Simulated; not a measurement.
Task: a short molecular-dynamics run of H3ISSi, SMILES S[SiH2]I, with the program, Python API. Give the script and its output. Level of theory: PBE, def2-SVP basis, multiplicity 1.

```yaml
atoms:
  - { symbol: S, position_ang: [-0.9853, -1.4356, -0.1059] }
  - { symbol: Si, position_ang: [0.4579, 0.0827, 0.2886] }
  - { symbol: I, position_ang: [-0.6220, 2.2928, 0.2126] }
  - { symbol: H, position_ang: [-1.3673, -0.8586, -1.2860] }
  - { symbol: H, position_ang: [1.5056, 0.0002, -0.7812] }
  - { symbol: H, position_ang: [1.0531, -0.1455, 1.6258] }
```

`md.py`
```python
"""Molecular dynamics of one H3ISSi molecule."""

import warnings

import dft as az
from ase import Atoms
import numpy as np

BASIS_SET = "def2-SVP"
FUNCTIONAL = "pbe"
N_STEPS = 20
TEMPERATURE_K = 200

warnings.simplefilter("ignore", az.DeckWarning)

atoms = Atoms(["S", "Si", "I", "H", "H", "H"], positions=[
    (-0.9853, -1.4356, -0.1059),
    (0.4579, 0.0827, 0.2886),
    (-0.622, 2.2928, 0.2126),
    (-1.3673, -0.8586, -1.286),
    (1.5056, 0.0002, -0.7812),
    (1.0531, -0.1455, 1.6258),
])
molecule = az.Crystal.molecule_from_ase(atoms)

calc = (
    molecule.calculation()
    .basis(gaussian=BASIS_SET)  # atom-centred Gaussian functions
    .functional(FUNCTIONAL)
    .md("nvt_nose_hoover", timestep=1.0, steps=N_STEPS, temperature=TEMPERATURE_K, initial_velocities="maxwell_boltzmann", seed=87, thermostat_time=10)
)
frames = []
calc.session().plan().execute(on_event=lambda e: frames.append(e["data"]) if e["event"] == "md_step" else None)
print("t (fs)   E_pot (eV)      E_kin (eV)   T (K)   d(0-1) (A)")
for f in frames[::2]:
    xyz = np.array(f["positions_ang"])
    print(f"{f['time_fs']:6.2f} {f['lagrangian_ev']:14.5f} {f['e_kin_ev']:10.5f} {f['temperature_k']:8.1f} {np.linalg.norm(xyz[0] - xyz[1]):9.4f}")
kept = np.array([f["conserved_ev"] for f in frames])
print(f"conserved energy moves by at most {1000 * np.ptp(kept):.3f} meV")
```

```console
$ python md.py
t (fs)   E_pot (eV)      E_kin (eV)   T (K)   d(0-1) (A)
  0.00   -26849.15755    0.10341    200.0    2.1316
  2.00   -26849.13565    0.08297    160.5    2.1345
  4.00   -26849.13395    0.08269    159.9    2.1378
  6.00   -26849.15844    0.10919    211.2    2.1416
  8.00   -26849.14870    0.10368    200.5    2.1459
 10.00   -26849.11838    0.07826    151.4    2.1507
 12.00   -26849.11677    0.08207    158.7    2.1557
 14.00   -26849.12240    0.09796    189.5    2.1606
 16.00   -26849.10088    0.09346    180.8    2.1654
 18.00   -26849.08611    0.10052    194.4    2.1698
 20.00   -26849.10558    0.15097    292.0    2.1740
conserved energy moves by at most 1.975 meV
```

Total energies depend on the basis set; only differences at equal settings carry meaning. The trajectory is only some femtoseconds long, so its temperature is not equilibrated; where the script doesn't relax first, it starts from a rough generated geometry. def2 sets replace the cores of elements past krypton by effective core potentials. The temperature counts the internal degrees of freedom alone. With hydrogen a step over 0.5 fs is long. It ran for 46 s on 1 thread of Arm Neoverse V2, with other jobs on the host, peak memory 0.21 GiB.

(Lines on the test bed's own set-up are left out of the output.)
